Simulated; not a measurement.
# YAl3: from a guess to a relaxed structure, part 3 of 4

Where does this trial cell of YAl3 go when cell and atoms are let free?

DFT PBE, scalar-relativistic, plane waves, PAW. Earlier steps stand in the parts before.

### Step 4. Final relaxation

The end of the coarse run is made exact in the group found at a tolerance of 0.06 Å and reduced to its primitive cell.

File input.yaml:

```yaml
crystal:
  lattice:
    - [3.4507249995, 0.0, 0.0]
    - [-1.7253624998, 2.9884155111, 0.0]
    - [0.0, 0.0, 8.5055481375]
  atoms:
    - { symbol: "Y", position: [0.0, 0.0, 0.0] }
    - { symbol: Al, position: [0.3333333333, 0.6666666667, 0.282982559] }
    - { symbol: Al, position: [0.0, 0.0, 0.5] }
    - { symbol: Al, position: [0.3333333333, 0.6666666667, 0.717017441] }
basis:
  ecutwfc: 420
kpoints:
  mp_grid: { grid: [18, 18, 6] }
hamiltonian:
  xc: pbe
scf:
  occupations: { method: gaussian, width: 0.1 }
output:
  forces: true
  stress: true
  eigenvalues: true
relax:
  adjacent_minimum: "off"
  f_tol: 0.01
  max_steps: 80
  cell: { stress_tol: 0.05 }
```

Started as:

```sh
> dft run input.yaml --threads 1 --pin off --max-ram 2560MiB --backend cpu --events-out ev --progress --plain --runs-dir out
```

Output:

```text
Warning: RAYON_NUM_THREADS=1 ignored (pool sized by the plan → 1); use --threads N
Engine: dft, aarch64-unknown-linux-gnu
Pseudopotentials: kind: paw
Pseudopotential: Y, paw, valence charge 11, recommended cutoff 420 eV (normal), Y.paw
Pseudopotential: Al, paw, valence charge 3, recommended cutoff 420 eV (normal), Al.paw
Functional definition: PBE
  parameter kappa = 0.804
  parameter beta = 0.06672455060314922
  exchange = pbe_x(kappa = kappa, mu = beta*pi^2/3)
  correlation = pbe_c(beta = beta)
Crystal: 4 atoms, lattice volume = 87.711 Å³
Basis set: ecut = 420 eV, 1697 PW (Γ), exchange–correlation on 48×48×120 points (8 copies of the dense FFT grid, shifted against one another)
Bands: 14, of which v1, the nominal top of the filled ones, is band 10 counted from 1 (9 counted from 0)
Symmetry: 12 space group operations
Space group: P-6m2 (ITA 187), of the structure as read, at distance tolerance 4.4e-5 Å
k-points: 148 of 1944 (time reversal used)
Non-local potential: Y, projectors of the file, l = 0: 3, l = 1: 2, l = 2: 2, l = 3: 1
Non-local potential: Al, projectors of the file, l = 0: 2, l = 1: 2, l = 2: 1
PAW form: soft (Blöchl's): semilocal exchange-correlation on the pseudo side does not see the compensation charge
PAW one-centre angular grid: Y, 590 points (default); XC on 64 Gauss nodes
PAW one-centre angular grid: Al, 110 points (default); XC on 64 Gauss nodes
Initial density: superposition of atomic densities (neutral atoms: chi_scale 0, normalization atom), corrected by the library's trained network
Initial wavefunctions: pseudopotential atomic-orbital guess
Functional: x = pbe(κ = 0.804, μ = 0.2195149727645171), c = pbe(β = 0.06672455060314922)
SCF iter   1: F=—  HF=-5461.132440 eV  |F-HF|=—  |Δ(HF+E_count)|=         —  Δρ=7.41e-3  dr2=5.06e-1  ethr=1.77e-3  ⟨swp⟩=5.9  Hψ=12471  notcnv=0
preconditioner: auto → Kerker (q_TF=auto, 2.132 Å⁻¹)  [metal: Δε(μ)=0.006 eV  Ē_g=4.778 eV  σ=0.100 eV  W_gap=0.03  n_scr=10 (ndim 8)  ℏωp=13.7 eV  f_vac=0.000  D(μ)=2.40/eV (n_scr^D=12)]
SCF iter   2: F=—  HF=-5461.094101 eV  |F-HF|=—  |Δ(HF+E_count)|=   3.83e-2  Δρ=2.81e-3  dr2=5.75e-2  ethr=1.77e-3  ⟨swp⟩=1.0  Hψ=3256  notcnv=0
SCF iter   3: F=—  HF=-5461.088930 eV  |F-HF|=—  |Δ(HF+E_count)|=   5.17e-3  Δρ=7.95e-4  dr2=9.73e-4  ethr=2.88e-4  ⟨swp⟩=1.1  Hψ=2058  notcnv=0  defer=1
SCF iter   4: F=—  HF=-5461.088679 eV  |F-HF|=—  |Δ(HF+E_count)|=   2.51e-4  Δρ=1.47e-4  dr2=8.08e-5  ethr=4.86e-6  ⟨swp⟩=2.9  Hψ=3447  notcnv=0  defer=1
SCF iter   5: F=—  HF=-5461.088714 eV  |F-HF|=—  |Δ(HF+E_count)|=   3.45e-5  Δρ=3.45e-5  dr2=8.07e-6  ethr=4.04e-7  ⟨swp⟩=1.5  Hψ=2237  notcnv=0  defer=2
SCF iter   6: F=—  HF=-5461.088713 eV  |F-HF|=—  |Δ(HF+E_count)|=   4.93e-7  Δρ=7.70e-6  dr2=1.50e-7  ethr=4.03e-8  ⟨swp⟩=1.1  Hψ=2060  notcnv=0  defer=2
SCF iter   7: F=-5461.088713 eV  HF=-5461.088713 eV  |F-HF|=6.95e-10  |Δ(HF+E_count)|=   1.26e-8  Δρ=1.23e-6  dr2=2.19e-9  ethr=5.00e-10  ⟨swp⟩=5.5  Hψ=8098  notcnv=0
SCF 1 converged in 7 iterations: F = -5461.088713 eV  dr2 = 2.19e-9
relax step   1: F+E_penalty+E_count = -5461.08871317 eV  Δ(F+E_penalty+E_count) = +0.000e0 eV  max|allowed force component| = 1.606e-1 eV/Å  Δτ_max = 0.0000 Å  P = -0.014 GPa  Ω = 87.711 Å³  (7 SCF iters, dr2 threshold 1.00e-7 eV, accepted)
Crystal: 4 atoms, lattice volume = 87.137 Å³
Initial density: handed on by an earlier stage of this run
Initial wavefunctions: those handed on with the density
iter 1 solved again at ethr=3.84e-4 eV; its pass at ethr=3.10e-3 eV (dr2=7.68e-2 eV) is discarded
SCF iter   1: F=—  HF=-5461.099814 eV  |F-HF|=—  |Δ(HF+E_count)|=         —  Δρ=2.54e-3  dr2=7.68e-2  ethr=3.84e-4  ⟨swp⟩=1.0  Hψ=12791  notcnv=0
preconditioner: auto → Kerker (q_TF=auto, 2.135 Å⁻¹)  [metal: Δε(μ)=0.005 eV  Ē_g=4.817 eV  σ=0.100 eV  W_gap=0.03  n_scr=10 (ndim 8)  ℏωp=13.8 eV  f_vac=0.000  D(μ)=2.68/eV (n_scr^D=24)]
SCF iter   2: F=—  HF=-5461.094229 eV  |F-HF|=—  |Δ(HF+E_count)|=   5.58e-3  Δρ=9.99e-4  dr2=9.86e-3  ethr=3.84e-4  ⟨swp⟩=1.0  Hψ=2072  notcnv=0
SCF iter   3: F=—  HF=-5461.093375 eV  |F-HF|=—  |Δ(HF+E_count)|=   8.54e-4  Δρ=3.13e-4  dr2=1.78e-4  ethr=4.93e-5  ⟨swp⟩=1.2  Hψ=2098  notcnv=0
SCF iter   4: F=—  HF=-5461.093376 eV  |F-HF|=—  |Δ(HF+E_count)|=   4.84e-7  Δρ=5.24e-5  dr2=3.19e-6  ethr=8.92e-7  ⟨swp⟩=2.5  Hψ=3166  notcnv=0
SCF iter   5: F=-5461.093376 eV  HF=-5461.093376 eV  |F-HF|=2.67e-7  |Δ(HF+E_count)|=   5.38e-8  Δρ=9.11e-6  dr2=3.41e-7  ethr=2.00e-9  ⟨swp⟩=5.9  Hψ=10690  notcnv=0
SCF 2 converged in 5 iterations: F = -5461.093376 eV  dr2 = 3.41e-7
relax step   2: F+E_penalty+E_count = -5461.09337572 eV  Δ(F+E_penalty+E_count) = -4.663e-3 eV  max|allowed force component| = 3.134e-2 eV/Å  Δτ_max = 0.0348 Å  P = +0.236 GPa  Ω = 87.137 Å³  energy of the carried Pulay correction = +1.343e-4 eV  (5 SCF iters, dr2 threshold 4.00e-7 eV, accepted)
Crystal: 4 atoms, lattice volume = 87.016 Å³
Basis set: ecut = 420 eV, 1709 PW (Γ), exchange–correlation on 48×48×120 points (8 copies of the dense FFT grid, shifted against one another)
iter 1 solved again at ethr=2.15e-5 eV; its pass at ethr=3.10e-3 eV (dr2=4.31e-3 eV) is discarded
SCF iter   1: F=—  HF=-5461.099227 eV  |F-HF|=—  |Δ(HF+E_count)|=         —  Δρ=7.99e-4  dr2=4.64e-3  ethr=2.15e-5  ⟨swp⟩=2.0  Hψ=13943  notcnv=0
preconditioner: auto → Kerker (q_TF=auto, 2.135 Å⁻¹)  [metal: Δε(μ)=0.007 eV  Ē_g=4.847 eV  σ=0.100 eV  W_gap=0.04  n_scr=10 (ndim 8)  ℏωp=13.8 eV  f_vac=0.000  D(μ)=2.50/eV (n_scr^D=24)]
SCF iter   2: F=—  HF=-5461.098872 eV  |F-HF|=—  |Δ(HF+E_count)|=   3.55e-4  Δρ=3.48e-4  dr2=4.89e-4  ethr=2.15e-5  ⟨swp⟩=1.1  Hψ=2088  notcnv=0
SCF iter   3: F=—  HF=-5461.098822 eV  |F-HF|=—  |Δ(HF+E_count)|=   5.03e-5  Δρ=1.18e-4  dr2=1.93e-5  ethr=2.45e-6  ⟨swp⟩=1.1  Hψ=2093  notcnv=0
SCF iter   4: F=—  HF=-5461.098853 eV  |F-HF|=—  |Δ(HF+E_count)|=   3.14e-5  Δρ=2.06e-5  dr2=2.01e-6  ethr=9.66e-8  ⟨swp⟩=1.8  Hψ=2361  notcnv=0
SCF iter   5: F=-5461.098853 eV  HF=-5461.098853 eV  |F-HF|=1.36e-8  |Δ(HF+E_count)|=   2.01e-7  Δρ=3.42e-6  dr2=2.54e-8  ethr=2.00e-9  ⟨swp⟩=5.0  Hψ=9053  notcnv=0
SCF 3 converged in 5 iterations: F = -5461.098853 eV  dr2 = 2.54e-8
relax step   3: F+E_penalty+E_count = -5461.09885312 eV  Δ(F+E_penalty+E_count) = -5.477e-3 eV  max|allowed force component| = 1.762e-2 eV/Å  Δτ_max = 0.0046 Å  P = +0.101 GPa  Ω = 87.016 Å³  energy of the carried Pulay correction = +1.628e-4 eV  (5 SCF iters, dr2 threshold 4.00e-7 eV, accepted)
Crystal: 4 atoms, lattice volume = 86.929 Å³
iter 1 solved again at ethr=2.70e-5 eV; its pass at ethr=3.10e-3 eV (dr2=5.40e-3 eV) is discarded
SCF iter   1: F=—  HF=-5461.115368 eV  |F-HF|=—  |Δ(HF+E_count)|=         —  Δρ=1.59e-3  dr2=7.00e-3  ethr=2.70e-5  ⟨swp⟩=2.0  Hψ=14860  notcnv=0
eigensolver tolerance schedule calibrated: the retry pair's looser diagonalisation under-reported the residual by θ = 0.23 (0.11/decade); ethr = c·dr2/N_el runs at the constant in force after the calibration composes with the one it found (an armed cap, an earlier calibration), c = 8.2e-2
preconditioner: auto → none  [metal: Δε(μ)=0.005 eV  Ē_g=4.870 eV  σ=0.100 eV  W_gap=0.03  n_scr=4 (ndim 8)  ℏωp=13.8 eV  f_vac=0.000  D(μ)=1.88/eV (n_scr^D=4)]
SCF iter   2: F=—  HF=-5461.114735 eV  |F-HF|=—  |Δ(HF+E_count)|=   6.34e-4  Δρ=8.61e-4  dr2=5.56e-3  ethr=2.70e-5  ⟨swp⟩=2.1  Hψ=2664  notcnv=0
SCF iter   3: F=—  HF=-5461.114428 eV  |F-HF|=—  |Δ(HF+E_count)|=   3.07e-4  Δρ=5.52e-4  dr2=1.90e-3  ethr=2.27e-5  ⟨swp⟩=1.9  Hψ=2468  notcnv=0
SCF iter   4: F=—  HF=-5461.114295 eV  |F-HF|=—  |Δ(HF+E_count)|=   1.33e-4  Δρ=2.79e-4  dr2=1.44e-4  ethr=7.76e-6  ⟨swp⟩=1.1  Hψ=2111  notcnv=0
SCF iter   5: F=—  HF=-5461.114321 eV  |F-HF|=—  |Δ(HF+E_count)|=   2.67e-5  Δρ=8.41e-5  dr2=1.53e-5  ethr=5.88e-7  ⟨swp⟩=1.1  Hψ=2082  notcnv=0
SCF iter   6: F=-5461.114322 eV  HF=-5461.114322 eV  |F-HF|=1.05e-8  |Δ(HF+E_count)|=   1.20e-7  Δρ=1.03e-5  dr2=9.03e-8  ethr=1.63e-9  ⟨swp⟩=3.5  Hψ=8366  notcnv=0
SCF 4 converged in 6 iterations: F = -5461.114322 eV  dr2 = 9.03e-8
relax step   4: F+E_penalty+E_count = -5461.11432159 eV  Δ(F+E_penalty+E_count) = -1.547e-2 eV  max|allowed force component| = 4.387e-3 eV/Å  Δτ_max = 0.0071 Å  P = -0.499 GPa  Ω = 86.929 Å³  energy of the carried Pulay correction = +1.831e-4 eV  (6 SCF iters, dr2 threshold 4.00e-7 eV, accepted)
Crystal: 4 atoms, lattice volume = 84.343 Å³
Basis set: ecut = 420 eV, 1651 PW (Γ), exchange–correlation on 48×48×120 points (8 copies of the dense FFT grid, shifted against one another)
iter 1 solved again at ethr=1.14e-3 eV; its pass at ethr=3.10e-3 eV (dr2=2.29e-1 eV) is discarded
SCF iter   1: F=—  HF=-5461.142165 eV  |F-HF|=—  |Δ(HF+E_count)|=         —  Δρ=5.04e-3  dr2=2.32e-1  ethr=1.14e-3  ⟨swp⟩=1.0  Hψ=14625  notcnv=0
preconditioner: auto → none  [metal: Δε(μ)=0.017 eV  Ē_g=4.979 eV  σ=0.100 eV  W_gap=0.10  n_scr=6 (ndim 8)  ℏωp=14.0 eV  f_vac=0.000  D(μ)=2.37/eV (n_scr^D=12)]
SCF iter   2: F=—  HF=-5461.162181 eV  |F-HF|=—  |Δ(HF+E_count)|=   2.00e-2  Δρ=6.17e-3  dr2=5.21e-1  ethr=1.14e-3  ⟨swp⟩=2.1  Hψ=3259  notcnv=0  defer=1
SCF iter   3: F=—  HF=-5461.128044 eV  |F-HF|=—  |Δ(HF+E_count)|=   3.41e-2  Δρ=2.28e-3  dr2=5.27e-2  ethr=1.14e-3  ⟨swp⟩=1.0  Hψ=3191  notcnv=0  defer=1
SCF iter   4: F=—  HF=-5461.124087 eV  |F-HF|=—  |Δ(HF+E_count)|=   3.96e-3  Δρ=4.55e-4  dr2=1.90e-4  ethr=2.64e-4  ⟨swp⟩=1.2  Hψ=2093  notcnv=0  defer=1
SCF iter   5: F=—  HF=-5461.124189 eV  |F-HF|=—  |Δ(HF+E_count)|=   1.02e-4  Δρ=8.54e-5  dr2=5.23e-6  ethr=9.51e-7  ⟨swp⟩=2.2  Hψ=2759  notcnv=0  defer=2
SCF iter   6: F=-5461.124190 eV  HF=-5461.124190 eV  |F-HF|=2.36e-7  |Δ(HF+E_count)|=   1.52e-6  Δρ=9.19e-6  dr2=2.94e-7  ethr=2.00e-9  ⟨swp⟩=6.7  Hψ=11199  notcnv=0
SCF 5 converged in 6 iterations: F = -5461.124190 eV  dr2 = 2.94e-7
relax step   5: F+E_penalty+E_count = -5461.12418986 eV  Δ(F+E_penalty+E_count) = -9.868e-3 eV  max|allowed force component| = 4.368e-2 eV/Å  Δτ_max = 0.0215 Å  P = +0.175 GPa  Ω = 84.343 Å³  energy of the carried Pulay correction = +8.008e-4 eV  (6 SCF iters, dr2 threshold 4.00e-7 eV, accepted)
Crystal: 4 atoms, lattice volume = 84.683 Å³
Basis set: ecut = 420 eV, 1699 PW (Γ), exchange–correlation on 48×48×120 points (8 copies of the dense FFT grid, shifted against one another)
iter 1 solved again at ethr=5.32e-5 eV; its pass at ethr=3.10e-3 eV (dr2=1.06e-2 eV) is discarded
SCF iter   1: F=—  HF=-5461.125273 eV  |F-HF|=—  |Δ(HF+E_count)|=         —  Δρ=9.13e-4  dr2=1.08e-2  ethr=5.32e-5  ⟨swp⟩=1.0  Hψ=12110  notcnv=0
preconditioner: auto → none  [metal: Δε(μ)=0.019 eV  Ē_g=5.018 eV  σ=0.100 eV  W_gap=0.11  n_scr=6 (ndim 8)  ℏωp=14.0 eV  f_vac=0.000  D(μ)=2.37/eV (n_scr^D=12)]
SCF iter   2: F=—  HF=-5461.126682 eV  |F-HF|=—  |Δ(HF+E_count)|=   1.41e-3  Δρ=1.43e-3  dr2=2.91e-2  ethr=5.32e-5  ⟨swp⟩=2.0  Hψ=2569  notcnv=0  recentre
SCF iter   3: F=—  HF=-5461.124501 eV  |F-HF|=—  |Δ(HF+E_count)|=   2.18e-3  Δρ=1.85e-4  dr2=5.20e-5  ethr=5.32e-5  ⟨swp⟩=1.8  Hψ=2396  notcnv=0
SCF iter   4: F=—  HF=-5461.124553 eV  |F-HF|=—  |Δ(HF+E_count)|=   5.12e-5  Δρ=3.18e-5  dr2=8.23e-7  ethr=2.60e-7  ⟨swp⟩=2.2  Hψ=2674  notcnv=0
iter 5 did not close the SCF: its close was put off for the readings that it lacked (scf_convergence_deferred on its scf_iter line)
SCF iter   5: F=-5461.124553 eV  HF=-5461.124553 eV  |F-HF|=5.89e-9  |Δ(HF+E_count)|=   8.58e-8  Δρ=9.47e-6  dr2=5.11e-8  ethr=4.11e-9  ⟨swp⟩=2.6  Hψ=3431  notcnv=0
SCF iter   6: F=-5461.124553 eV  HF=-5461.124553 eV  |F-HF|=9.19e-10  |Δ(HF+E_count)|=   1.55e-8  Δρ=1.58e-6  dr2=2.46e-9  ethr=2.55e-10  ⟨swp⟩=2.0  Hψ=7342  notcnv=0
SCF 6 converged in 6 iterations: F = -5461.124553 eV  dr2 = 2.46e-9
relax step   6: F+E_penalty+E_count = -5461.12455267 eV  Δ(F+E_penalty+E_count) = -3.628e-4 eV  max|allowed force component| = 1.364e-2 eV/Å  Δτ_max = 0.0100 Å  P = +0.012 GPa  Ω = 84.683 Å³  energy of the carried Pulay correction = +7.185e-4 eV  (6 SCF iters, dr2 threshold 1.42e-7 eV, accepted)
Crystal: 4 atoms, lattice volume = 84.661 Å³
iter 1 solved again at ethr=2.01e-6 eV; its pass at ethr=3.10e-3 eV (dr2=4.02e-4 eV) is discarded
SCF iter   1: F=—  HF=-5461.124564 eV  |F-HF|=—  |Δ(HF+E_count)|=         —  Δρ=1.90e-4  dr2=4.12e-4  ethr=2.01e-6  ⟨swp⟩=1.3  Hψ=12439  notcnv=0
preconditioner: auto → none  [metal: Δε(μ)=0.027 eV  Ē_g=5.010 eV  σ=0.100 eV  W_gap=0.15  n_scr=6 (ndim 8)  ℏωp=14.0 eV  f_vac=0.000  D(μ)=2.40/eV (n_scr^D=12)]
SCF iter   2: F=—  HF=-5461.124615 eV  |F-HF|=—  |Δ(HF+E_count)|=   5.12e-5  Δρ=2.75e-4  dr2=1.07e-3  ethr=2.01e-6  ⟨swp⟩=2.0  Hψ=2573  notcnv=0  recentre
SCF iter   3: F=—  HF=-5461.124536 eV  |F-HF|=—  |Δ(HF+E_count)|=   7.90e-5  Δρ=4.75e-5  dr2=4.08e-6  ethr=2.01e-6  ⟨swp⟩=1.9  Hψ=2410  notcnv=0
SCF iter   4: F=—  HF=-5461.124597 eV  |F-HF|=—  |Δ(HF+E_count)|=   6.13e-5  Δρ=9.67e-6  dr2=1.96e-7  ethr=2.04e-8  ⟨swp⟩=2.3  Hψ=2750  notcnv=0
iter 5 did not close the SCF: its close was put off for the readings that it lacked (scf_convergence_deferred on its scf_iter line)
SCF iter   5: F=-5461.124597 eV  HF=-5461.124597 eV  |F-HF|=5.29e-10  |Δ(HF+E_count)|=   1.23e-8  Δρ=2.37e-6  dr2=3.67e-9  ethr=9.81e-10  ⟨swp⟩=2.4  Hψ=2953  notcnv=0
SCF iter   6: F=-5461.124597 eV  HF=-5461.124597 eV  |F-HF|=1.16e-10  |Δ(HF+E_count)|=   1.13e-9  Δρ=5.12e-7  dr2=2.46e-10  ethr=1.83e-11  ⟨swp⟩=2.0  Hψ=6993  notcnv=0
SCF 7 converged in 6 iterations: F = -5461.124597 eV  dr2 = 2.46e-10
relax step   7: F+E_penalty+E_count = -5461.12459744 eV  Δ(F+E_penalty+E_count) = -4.476e-5 eV  max|allowed force component| = 2.759e-4 eV/Å  Δτ_max = 0.0025 Å  P = -0.006 GPa  Ω = 84.661 Å³  energy of the carried Pulay correction = +7.239e-4 eV  (6 SCF iters, dr2 threshold 1.16e-8 eV, accepted)
Basis set: ecut = 420 eV, 1699 PW (Γ), exchange–correlation on 48×48×128 points (8 copies of the dense FFT grid, shifted against one another)
Initial wavefunctions: pseudopotential atomic-orbital guess (no wavefunctions were taken with the density)
iter 1 solved again at ethr=2.45e-7 eV; its pass at ethr=3.10e-3 eV (dr2=4.90e-5 eV) is discarded
SCF iter   1: F=—  HF=-5461.125079 eV  |F-HF|=—  |Δ(HF+E_count)|=         —  Δρ=6.38e-5  dr2=3.27e-7  ethr=2.45e-7  ⟨swp⟩=3.0  Hψ=18393  notcnv=0
preconditioner: auto → none  [metal: Δε(μ)=0.025 eV  Ē_g=5.012 eV  σ=0.100 eV  W_gap=0.14  n_scr=6 (ndim 8)  ℏωp=14.0 eV  f_vac=0.000  D(μ)=2.40/eV (n_scr^D=12)]
SCF iter   2: F=—  HF=-5461.125134 eV  |F-HF|=—  |Δ(HF+E_count)|=   5.48e-5  Δρ=3.24e-5  dr2=1.61e-7  ethr=1.64e-9  ⟨swp⟩=2.0  Hψ=3003  notcnv=0
SCF iter   3: F=—  HF=-5461.125135 eV  |F-HF|=—  |Δ(HF+E_count)|=   1.06e-6  Δρ=1.29e-5  dr2=5.49e-7  ethr=8.05e-10  ⟨swp⟩=2.1  Hψ=2853  notcnv=0  recentre
SCF iter   4: F=—  HF=-5461.125135 eV  |F-HF|=—  |Δ(HF+E_count)|=   1.06e-7  Δρ=1.01e-6  dr2=1.23e-9  ethr=8.05e-10  ⟨swp⟩=2.0  Hψ=2497  notcnv=0
SCF iter   5: F=—  HF=-5461.125135 eV  |F-HF|=—  |Δ(HF+E_count)|=  1.06e-10  Δρ=3.62e-7  dr2=1.78e-10  ethr=6.14e-12  ⟨swp⟩=2.0  Hψ=2862  notcnv=0
SCF iter   6: F=-5461.125135 eV  HF=-5461.125135 eV  |F-HF|=1.82e-11  |Δ(HF+E_count)|=  1.27e-11  Δρ=1.36e-7  dr2=3.21e-11  ethr=1.00e-12  ⟨swp⟩=4.0  Hψ=6553  notcnv=0
SCF 8 converged in 6 iterations: F = -5461.125135 eV  dr2 = 3.21e-11
relax step   8: F+E_penalty+E_count = -5461.12513525 eV  Δ(F+E_penalty+E_count) = -5.378e-4 eV  max|allowed force component| = 3.448e-4 eV/Å  Δτ_max = 0.0000 Å  P = -0.002 GPa  Ω = 84.661 Å³  stress off target by 4.08e-2 GPa  SCF on the basis re-selected at this cell (its energy is not comparable with the rows above)  (6 SCF iters)
basis re-selected at this cell: Δ(F+E_penalty+E_count) = -5.378e-4 eV, ΔP = +0.004 GPa vs the last step (what re-selecting the basis moved, of the pressure what is left beyond the Pulay correction that the steps carried, after the strain that the cell walked since its last selection, with what the two solves' SCF thresholds leave and, on support functions, any second-order correction that the steps lacked; it is no measure of the basis error at this ecutwfc). The dense FFT grid was sized anew with the basis: this SCF ran on 24×24×64 points, the steps before it on 24×24×60, so part of this shift can come from that change (see relax.cell in the input reference). This SCF's stress stands 4.08e-2 GPa from its target on what of the cell is left free (relax.cell.stress_tol is 5.00e-2 GPa) and its largest allowed force component is 3.45e-4 eV/Å (relax.f_tol is 1.00e-2 eV/Å): within both
SCF converged after 6 iterations
Free energy (F): -5461.125135 eV
Harris-Foulkes:  -5461.125135 eV  (|F-HF|=1.82e-11)
Internal energy: -5461.113114 eV  (E = F + TS)
E sigma→0 (E₀):  -5461.119124 eV
Entropy (-TS):   -0.012022 eV (-3.005 meV/atom)
Fermi energy:    8.112845 eV
--- Per-component energies (eV) ---
  E_band       = -96.873321
  E_kinetic    = 371.311346
  E_local      = -991.615436  (includes V_loc(G=0)·N_el)
  E_nonlocal   = 81.994862
  E_hartree    = 395.004355
  E_xc         = -291.211390
  E_vxc        = -284.230715  (∫ρ·V_xc dr)
  E_paw        = -4227.379512  (= ΣΔE_a)
  E_vpaw       = -64.341946  (= ΣTr[D̂ρ^β])
  E_aug_tail   = -0.000003  (compensation charges beyond the density's cutoff)
  E_ewald      = -799.217337
  E_smearing   = -0.012022  (= −TS)
  E_closure    = 0.000000  (closes the sum)
  Σ components = -5461.125135   (vs F -5461.125135, Δ=0.00e0)
--- Forces (eV/Å), atoms counted from 1 ---
  atom   1  Y      0.00000000    -0.00000000     0.00000000
  atom   2  Al     0.00000000    -0.00000000     0.00034482
  atom   3  Al    -0.00000000     0.00000000    -0.00000000
  atom   4  Al     0.00000000    -0.00000000    -0.00034482
  max |Σ_I F_I| component: 4.63e-17 eV/Å
--- Stress (GPa, compression-positive) ---
       -0.023600       0.000000      -0.000000
        0.000000      -0.023600      -0.000000
       -0.000000      -0.000000       0.040773
  P = ⅓ Tr σ = -0.0021 GPa (-0.021 kbar)
--- Band table (eV; the first three rows and the last of 148) ---
  k-point 0: bands = ["-34.1608", "-14.3261", "-13.7008", "-13.7008", "-1.5130", "0.6233", "2.4073", "6.3797", "6.6251", "10.2948", "10.2948", "11.2149", "12.4947", "12.4947"]
  k-point 1: bands = ["-34.1608", "-14.3261", "-13.7008", "-13.7008", "-1.4913", "0.4947", "2.6522", "5.7152", "7.1704", "10.2950", "10.2950", "11.2258", "12.4862", "12.4862"]
  k-point 2: bands = ["-34.1608", "-14.3261", "-13.7008", "-13.7008", "-1.4442", "0.2791", "3.2167", "4.9135", "7.6136", "10.2955", "10.2955", "11.2492", "12.4698", "12.4698"]
  k-point 147: bands = ["-34.0174", "-14.3874", "-14.3777", "-14.1248", "3.8893", "4.2370", "5.1649", "5.6056", "5.7271", "6.6386", "6.7275", "7.8660", "8.6413", "9.5582"]
--- Relaxed structure (7 steps of the walk, 7 accepted, 1 SCFs on fresh bases) ---
  F+E_penalty+E_count = -5461.12513525 eV   max|allowed force component| = 3.448e-4 eV/Å   (the final SCF, on the basis selected at the relaxed cell)
  cell:  # Å, volume = 84.6608 Å³
    - [3.2863611063269036, 2.7492559122480143e-11, 1.057186219564625e-18]
    - [-1.643180553187261, 2.8460722040744852, -5.285931097899721e-19]
    - [2.605814222235261e-18, -2.2505290806255206e-33, 9.051508370528131]
  atoms:
    - { symbol: Y, position: [3.0814879110195774e-33, -2.7755575615628914e-17, 3.3964829425208266e-35] }
    - { symbol: Al, position: [0.3333333333333333, 0.6666666666666667, 0.2758762150394828] }
    - { symbol: Al, position: [4.525935369310004e-33, -2.775557561562891e-17, 0.5] }
    - { symbol: Al, position: [0.3333333333333333, 0.6666666666666667, 0.7241237849605172] }
```

It took 4.1 min on 1 thread of Arm Neoverse N1, shared host; peak memory 0.51 GiB.

Step by step:

| step | energy from step 1 (eV/cell) | largest force component (eV/Å) | pressure (GPa) | volume (Å³) |
| --- | --- | --- | --- | --- |
| 1 | 0.0000 | 0.1606 | -0.01 | 87.71 |
| 2 | -0.0047 | 0.0313 | 0.24 | 87.14 |
| 3 | -0.0101 | 0.0176 | 0.10 | 87.02 |
| 4 | -0.0256 | 0.0044 | -0.50 | 86.93 |
| 5 | -0.0355 | 0.0437 | 0.17 | 84.34 |
| 6 | -0.0358 | 0.0136 | 0.01 | 84.68 |
| 7 | -0.0359 | 0.0003 | -0.01 | 84.66 |
| 8 | -0.0364 | 0.0003 | 0.00 | 84.66 |

Step 1 is the start. Step 8 repeats the geometry before it on a plane-wave basis chosen anew for that cell, so its energy need not be comparable with the rows above.

|  | before | after | change |
| --- | --- | --- | --- |
| a (Å) | 3.451 | 3.286 | -4.8 % |
| b (Å) | 3.451 | 3.286 | -4.8 % |
| c (Å) | 8.506 | 9.052 | +6.4 % |
| volume (Å³/atom) | 21.93 | 21.17 | -3.5 % |
| shortest distance (Å) | 2.716 | 2.778 | +2.3 % |
| space group (0.01 Å) | P-6m2 | P-6m2 | same |

The run keeps the 12 symmetry operations of the start, so it could not have lowered the symmetry.

[end of part 3 of 4]
